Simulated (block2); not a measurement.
**SrO (SMILES [O][Sr]) at DMRG/ANO-RCC-MB**

What is the energy change on altering one bond length of SrO at DMRG/ANO-RCC-MB? Input form: a Python script.

The results are computed with block2 0.5.4.

### 1 The system as given

SrO: 2 atoms, total charge 0, spin state singlet. SMILES: `[O][Sr]`. The shape is that of a PBE0-D4/def2-TZVP optimisation.

Bond lengths: O1–Sr2 1.912 Å.

### 2 A single-point energy at DMRG/ANO-RCC-MB

mol.xyz reads:

```xyz
2
OSr
O      0.000000     0.000000     0.045510
Sr     0.000000     0.000000     1.957660
```

block2_dmrg.py reads:

```python
import numpy as np
from pyscf import cc, dft, gto, mcscf, mp, scf
from pyblock2._pyscf.ao2mo import integrals as itg
from pyblock2.driver.core import DMRGDriver, SymmetryTypes

mol = gto.M(atom="mol.xyz", basis="ano-rcc-mb", charge=0, verbose=3)
print("basis functions = %d" % (mol.nao))
mf = scf.RHF(mol)
mf.conv_tol = 1e-10
mf.max_cycle = 200
mf.kernel()
if not mf.converged:
    mf = mf.newton().run(mf.mo_coeff, mf.mo_occ)
print("E(SCF) = %.10f" % (mf.e_tot))
# single-reference ladder for comparison
ref = mf
pt = mp.MP2(ref, frozen=15).run()
mycc = cc.CCSD(ref, frozen=15)
mycc.max_cycle = 150
mycc.kernel()
print("E(MP2) = %.10f" % (pt.e_tot))
if mycc.converged:
    print(f"CCSD total energy = {mycc.e_tot:.10f}")
    print(f"CCSD(T) total energy = {mycc.e_tot + mycc.ccsd_t():.10f}")
    print(f"T1 = {mycc.get_t1_diagnostic():.4f}")
# a few density functionals on the same geometry and basis
ks = dft.RKS(mol, xc="pbe").set(conv_tol=1e-9, verbose=3).run()
if ks.converged:
    print(f"E(PBE) = {ks.e_tot:.8f}")
ks = dft.RKS(mol, xc="b3lyp").set(conv_tol=1e-9, verbose=3).run()
if ks.converged:
    print(f"E(B3LYP) = {ks.e_tot:.8f}")
ks = dft.RKS(mol, xc="r2scan").set(conv_tol=1e-9, verbose=3).run()
if ks.converged:
    print("E(r2SCAN) = %.8f" % (ks.e_tot))
ncas, n_elec, spin, ecore, h1e, g2e, orb_sym = itg.get_rhf_integrals(mf, ncore=15, ncas=12, pg_symm=False, g2e_symm=1)
drv = DMRGDriver(scratch="./tmp", symm_type=SymmetryTypes.SU2, stack_mem=1500 << 20, n_threads=1)
# orbital ordering
idx = drv.orbital_reordering(h1e, g2e, method="fiedler")
print("orbital order:", idx.tolist())
h1e = h1e[np.ix_(idx, idx)]
g2e = g2e[np.ix_(idx, idx, idx, idx)]
orb_sym = np.array(orb_sym)[idx]
drv.initialize_system(n_sites=ncas, n_elec=n_elec, spin=spin, orb_sym=orb_sym)
mpo = drv.get_qc_mpo(h1e=h1e, g2e=g2e, ecore=ecore, iprint=1)
occs = np.array([1.8] * 8 + [0.2] * 4)[idx]
mps = drv.get_random_mps(tag="GS", bond_dim=25, nroots=1, occs=occs)
bond_dims = [25] * 4 + [50] * 2 + [75] * 2 + [100] * 4
noises = [0.001] * 4 + [0.0001] * 2 + [0.0001] * 2 + [1e-05] * 4 + [0]
thrds = [1e-07] * 12
e = drv.dmrg(mpo, mps, n_sweeps=18, tol=1e-07, bond_dims=bond_dims, noises=noises, thrds=thrds, iprint=1)
ms, dws, es = drv.get_dmrg_results()
print("DW = %.3e" % (dws[-1]))
print(f"total energy = {e:.10f}")
dm1 = drv.get_1pdm(mps)
print("NOONs =", np.round(np.linalg.eigvalsh(dm1)[::-1], 5).tolist())
c_act = mf.mo_coeff[:, 15:27][:, idx]
dm_ao = c_act @ dm1 @ c_act.T + 2 * mf.mo_coeff[:, :15] @ mf.mo_coeff[:, :15].T
print("dipole moment (debye) =", np.round(scf.hf.dip_moment(mol, dm_ao, verbose=0), 4).tolist())
print(f"max block entropy = {max(drv.get_bipartite_entanglement(mps)):.4f}")
# FCI check
ci = mcscf.CASCI(mf, 12, (8, 8))
ci.fix_spin_(ss=0)
ci.fcisolver.conv_tol = 1e-10
ci.fcisolver.max_cycle = 200
ci.kernel()
print("FCI energy = %.10f" % (ci.e_tot))
```

Started as:

```console
$ python block2_dmrg.py
```

The program printed:

```text
basis functions = 27
converged SCF energy = -3171.10463089006
E(SCF) = -3171.1046308901
E(RMP2) = -3171.18888763276  E_corr = -0.0842567427028648
E(SCS-RMP2) = -3171.19870456112  E_corr = -0.0940736710646504
E(CCSD) = -3171.248268236252  E_corr = -0.1436373461931829
E(MP2) = -3171.1888876328
CCSD total energy = -3171.2482682363
CCSD(T) correction = -0.0127158361256716
CCSD(T) total energy = -3171.2609840724
T1 = 0.1088
SCF not converged.
SCF energy = -3166.02792956434
SCF not converged.
SCF energy = -3166.78870439378
SCF not converged.
SCF energy = -3166.79047693055
orbital order: [9, 10, 11, 7, 8, 6, 5, 1, 4, 0, 2, 3]
integral symmetrize error =  0.0
integral cutoff error =  0.0
mpo terms =      12171

[... 39 lines left out ...]
Sweep =    7 | Direction = backward | Bond dimension =   75 | Noise =  1.00e-04 | Dav threshold =  1.00e-07
Time elapsed =      2.914 | E =   -3171.2511393896 | DE = -2.58e-05 | DW = 7.60099e-06

Sweep =    8 | Direction =  forward | Bond dimension =  100 | Noise =  1.00e-05 | Dav threshold =  1.00e-07
Time elapsed =      4.003 | E =   -3171.2511608794 | DE = -2.15e-05 | DW = 1.98119e-06

Sweep =    9 | Direction = backward | Bond dimension =  100 | Noise =  1.00e-05 | Dav threshold =  1.00e-07
Time elapsed =      5.207 | E =   -3171.2511670274 | DE = -6.15e-06 | DW = 2.23273e-06

Sweep =   10 | Direction =  forward | Bond dimension =  100 | Noise =  1.00e-05 | Dav threshold =  1.00e-07
Time elapsed =      6.425 | E =   -3171.2511682076 | DE = -1.18e-06 | DW = 2.67218e-06

Sweep =   11 | Direction = backward | Bond dimension =  100 | Noise =  1.00e-05 | Dav threshold =  1.00e-07
Time elapsed =      7.625 | E =   -3171.2511687259 | DE = -5.18e-07 | DW = 2.30675e-06

Sweep =   12 | Direction =  forward | Bond dimension =  100 | Noise =  0.00e+00 | Dav threshold =  1.00e-08
Time elapsed =      8.884 | E =   -3171.2511688300 | DE = -1.04e-07 | DW = 2.27794e-06

Sweep =   13 | Direction = backward | Bond dimension =  100 | Noise =  0.00e+00 | Dav threshold =  1.00e-08
Time elapsed =     10.038 | E =   -3171.2511690092 | DE = -1.79e-07 | DW = 2.31421e-06

Sweep =   14 | Direction =  forward | Bond dimension =  100 | Noise =  0.00e+00 | Dav threshold =  1.00e-08
Time elapsed =     11.218 | E =   -3171.2511690126 | DE = -3.37e-09 | DW = 2.31513e-06

DW = 2.315e-06
total energy = -3171.2511690126
NOONs = [1.99994, 1.9998, 1.9998, 1.99924, 1.99566, 1.95894, 1.95893, 1.4043, 0.59276, 0.04114, 0.04113, 0.00835]
dipole moment (debye) = [-0.0, 0.0, 1.6499]
max block entropy = 1.5374
CASCI E = -3171.25117478760  E(CI) = -62.2429018241751  S^2 = 0.0000000
FCI energy = -3171.2511747876
```

It took 61 s on 1 thread of Arm Neoverse V1, shared host; peak memory 0.31 GiB.

### 3 The distorted shape: the energy at DMRG/ANO-RCC-MB

run_dmrg.py reads:

```python
import numpy as np
from pyscf import cc, dft, gto, lo, mcscf, mp, scf
from pyblock2._pyscf.ao2mo import integrals as itg
from pyblock2.driver.core import DMRGDriver, SymmetryTypes

mol = gto.M(atom="""
O      0.000000     0.000000    -0.241340
Sr     0.000000     0.000000     1.957660
""", basis="ano-rcc-mb", charge=0, verbose=4)
print("nao = %d" % (mol.nao))
mf = scf.RHF(mol)
mf.conv_tol = 1e-10
mf.max_cycle = 200
mf.kernel()
if not mf.converged:
    mf = mf.newton().run(mf.mo_coeff, mf.mo_occ)
print("SCF energy = %.10f" % (mf.e_tot))
# single-reference ladder for comparison
ref = mf
pt = mp.MP2(ref, frozen=15).run()
mycc = cc.CCSD(ref, frozen=15)
mycc.max_cycle = 150
mycc.kernel()
print(f"MP2 total energy = {pt.e_tot:.10f}")
if mycc.converged:
    print("CCSD total energy = %.10f" % (mycc.e_tot))
    print("CCSD(T) total energy = %.10f" % (mycc.e_tot + mycc.ccsd_t()))
    print("T1 diagnostic = %.4f" % (mycc.get_t1_diagnostic()))
# a few density functionals on the same geometry and basis
ks = dft.RKS(mol, xc="pbe").set(conv_tol=1e-9, verbose=3).run()
if ks.converged:
    print(f"E(PBE) = {ks.e_tot:.8f}")
ks = dft.RKS(mol, xc="b3lyp").set(conv_tol=1e-9, verbose=3).run()
if ks.converged:
    print("E(B3LYP) = %.8f" % (ks.e_tot))
ks = dft.RKS(mol, xc="r2scan").set(conv_tol=1e-9, verbose=3).run()
if ks.converged:
    print("E(r2SCAN) = %.8f" % (ks.e_tot))
# localise doubly occupied and virtual orbitals apart
mo = mf.mo_coeff.copy()
for a, b in ((15, 23), (23, 27)):
    if b - a > 1:
        mo[:, a:b] = lo.Boys(mol, mo[:, a:b]).kernel()
mf.mo_coeff = mo
ncas, n_elec, spin, ecore, h1e, g2e, orb_sym = itg.get_rhf_integrals(mf, ncore=15, ncas=12, pg_symm=False, g2e_symm=1)
drv = DMRGDriver(scratch="./tmp", symm_type=SymmetryTypes.SU2, stack_mem=1500 << 20, n_threads=1)
# order the orbitals along the chain
idx = drv.orbital_reordering(h1e, g2e, method="fiedler")
print("orbital order:", idx.tolist())
h1e = h1e[np.ix_(idx, idx)]
g2e = g2e[np.ix_(idx, idx, idx, idx)]
orb_sym = np.array(orb_sym)[idx]
drv.initialize_system(n_sites=ncas, n_elec=n_elec, spin=spin, orb_sym=orb_sym)
mpo = drv.get_qc_mpo(h1e=h1e, g2e=g2e, ecore=ecore, iprint=1)
occs = np.array([1.9] * 8 + [0.1] * 4)[idx]
mps = drv.get_random_mps(tag="GS", bond_dim=50, nroots=1, occs=occs)
bond_dims = [50] * 4 + [75] * 4 + [100] * 3
noises = [0.0001] * 4 + [0.0001] * 4 + [1e-05] * 3 + [0]
thrds = [1e-07] * 11
e = drv.dmrg(mpo, mps, n_sweeps=17, tol=1e-06, bond_dims=bond_dims, noises=noises, thrds=thrds, iprint=1)
ms, dws, es = drv.get_dmrg_results()
print("DW = %.3e" % (dws[-1]))
print("E(final) = %.10f" % (e))
dm1 = drv.get_1pdm(mps)
print("NOONs =", np.round(np.linalg.eigvalsh(dm1)[::-1], 5).tolist())
c_act = mf.mo_coeff[:, 15:27][:, idx]
dm_ao = c_act @ dm1 @ c_act.T + 2 * mf.mo_coeff[:, :15] @ mf.mo_coeff[:, :15].T
print("dipole / D =", np.round(scf.hf.dip_moment(mol, dm_ao, verbose=0), 4).tolist())
print("max block entropy = %.4f" % (max(drv.get_bipartite_entanglement(mps))))
csf, coef = drv.get_csf_coefficients(mps, cutoff=0.1, iprint=1)
print("c0^2 = %.4f" % (np.max(np.abs(coef)) ** 2))
# exact diagonalisation in the same space
ci = mcscf.CASCI(mf, 12, (8, 8))
ci.fix_spin_(ss=0)
ci.fcisolver.conv_tol = 1e-10
ci.fcisolver.max_cycle = 200
ci.kernel()
print(f"exact diagonalisation = {ci.e_tot:.10f}")
```

Started as:

```console
$ python run_dmrg.py
```

The program printed:

```text
[INPUT] verbose = 4
[INPUT] num. atoms = 2
[INPUT] num. electrons = 46
[INPUT] charge = 0
[INPUT] spin (= nelec alpha-beta = 2S) = 0
[INPUT] symmetry False subgroup None
[INPUT] Mole.unit = angstrom
[INPUT] Symbol           X                Y                Z      unit          X                Y                Z       unit  Magmom
[INPUT]  1 O      0.000000000000   0.000000000000  -0.241340000000 AA    0.000000000000   0.000000000000  -0.456066502903 Bohr   0.0
[INPUT]  2 Sr     0.000000000000   0.000000000000   1.957660000000 AA    0.000000000000   0.000000000000   3.699441245016 Bohr   0.0

nuclear repulsion = 73.1559218370532
number of shells = 5
number of NR pGTOs = 181
number of NR cGTOs = 27
basis = ano-rcc-mb
ecp = {}
CPU time:         0.73
nao = 27

******** <class 'pyscf.scf.hf.RHF'> ********
method = RHF
initial guess = minao
damping factor = 0
level_shift factor = 0
DIIS = <class 'pyscf.scf.diis.CDIIS'>
diis_start_cycle = 1
diis_space = 8
diis_damp = 0
SCF conv_tol = 1e-10
SCF conv_tol_grad = None
SCF max_cycles = 200
direct_scf = True
direct_scf_tol = 1e-13
chkfile to save SCF result = tmp7glefcqa
max_memory 1800 MB (current use 122 MB)
Set gradient conv threshold to 1e-05
Initial guess from minao.
init E= -3171.00253118483
  HOMO = -0.441469980923403  LUMO = -0.135052613873485  gap/eV = 8.33804
[... 32 lines left out ...]
SCF energy = -3171.1675669060
[... 41 lines left out ...]
CCSD converged
[... 2 lines left out ...]
CCSD total energy = -3171.3095659086
[... 12 lines left out ...]
SCF not converged.
[... 10 lines left out ...]
SCF not converged.
[... 10 lines left out ...]
SCF not converged.
[... 58 lines left out ...]
integral symmetrize error =  0.0
integral cutoff error =  0.0
[... 57 lines left out ...]
E(final) = -3171.3139200688
[... 5 lines left out ...]
Sum of weights of included CSF =    0.886189269017397
[... 1 line left out ...]
CSF          0 222000022222  =   -0.662851418304693
CSF          1 222+000-2222  =   -0.298348670545147
CSF          2 2+200-022222  =   -0.221323134425610
CSF          3 +22000-22222  =   -0.221306982998203
CSF          4 222+-0002222  =   -0.205911635332723
CSF          5 2+2+0-0-2222  =    0.198008867558419
CSF          6 +22+00--2222  =    0.198003500469470
CSF          7 222+-00+-222  =    0.153221593020408
CSF          8 222200002222  =    0.143735937160186
CSF          9 222+0002-222  =   -0.139931239872652
CSF         10 222020002222  =    0.137694359765272
CSF         11 2222000+-222  =   -0.109052827135392
CSF         12 222+00022-22  =   -0.106958501327688
CSF         13 2+20+-0-2222  =   -0.106494405434176
CSF         14 +220+0--2222  =   -0.106489669149530
CSF         15 2220+00-2222  =    0.101690777174679
c0^2 = 0.4394

******** <class 'pyscf.mcscf.casci.CASCI'> ********
CAS (8e+8e, 12o), ncore = 15, nvir = 0
natorb = False
canonicalization = True
sorting_mo_energy = False
max_memory 1800 MB (current use 327 MB)
******** <class 'pyscf.fci.addons.SpinPenaltyFCISolver'> ********
max. cycles = 200
conv_tol = 1e-10
davidson only = True
linear dependence = 1e-12
level shift = 0.001
max iter space = 12
max_memory 1800 MB
nroots = 1
pspace_size = 400
spin = None
Density matrix diagonal elements [1.94653069 1.98453435 1.99974061 1.99974061 1.88547597 1.86626739
 1.86626739 1.54149769 0.22169068 0.13366165 0.13366165 0.42093132]
CASCI converged
CASCI E = -3171.31392652921  E(CI) = -60.1398039548740  S^2 = 0.0000000
exact diagonalisation = -3171.3139265292
```

Run time: 52 s. Hardware: 1 thread of Arm Neoverse V1, shared host; peak memory 0.31 GiB.

### 4 Outcome

Level: DMRG/ANO-RCC-MB, 15 core orbitals frozen.

| quantity | value |
| --- | --- |
| run 1, DMRG/ANO-RCC-MB: total energy | -3171.25117 Eh |
| run 1, DMRG/ANO-RCC-MB: dipole moment (of the density that the program reports) | 1.65 D |
| run 1, DMRG/ANO-RCC-MB: T1 diagnostic of the CCSD step | 0.109 |
| distorted shape: total energy | -3171.31392 Eh |
| distorted shape: dipole moment (of the density that the program reports) | 2.48 D |
| distorted shape: T1 diagnostic of the CCSD step | 0.126 |
| energy change with the O1–Sr2 bond stretched from 1.912 to 2.199 Å | -1.708 eV |

What this shows: With the O1–Sr2 bond stretched from 1.912 to 2.199 Å the energy falls by 1.71 eV (165 kJ/mol). The first shape isn't relaxed at this level, so the change isn't measured from a minimum. The minimal basis adds a large error of its own. The T1 diagnostic (run 1, DMRG/ANO-RCC-MB) of 0.109 is above the customary mark for such species, so a single reference may not serve. The basis (run 1, DMRG/ANO-RCC-MB) was made for a relativistic Hamiltonian, but the run is non-relativistic. The T1 diagnostic (distorted shape) of 0.126 is above the customary mark for such species, so a single reference may not serve. The basis (distorted shape) was made for a relativistic Hamiltonian, but the run is non-relativistic.
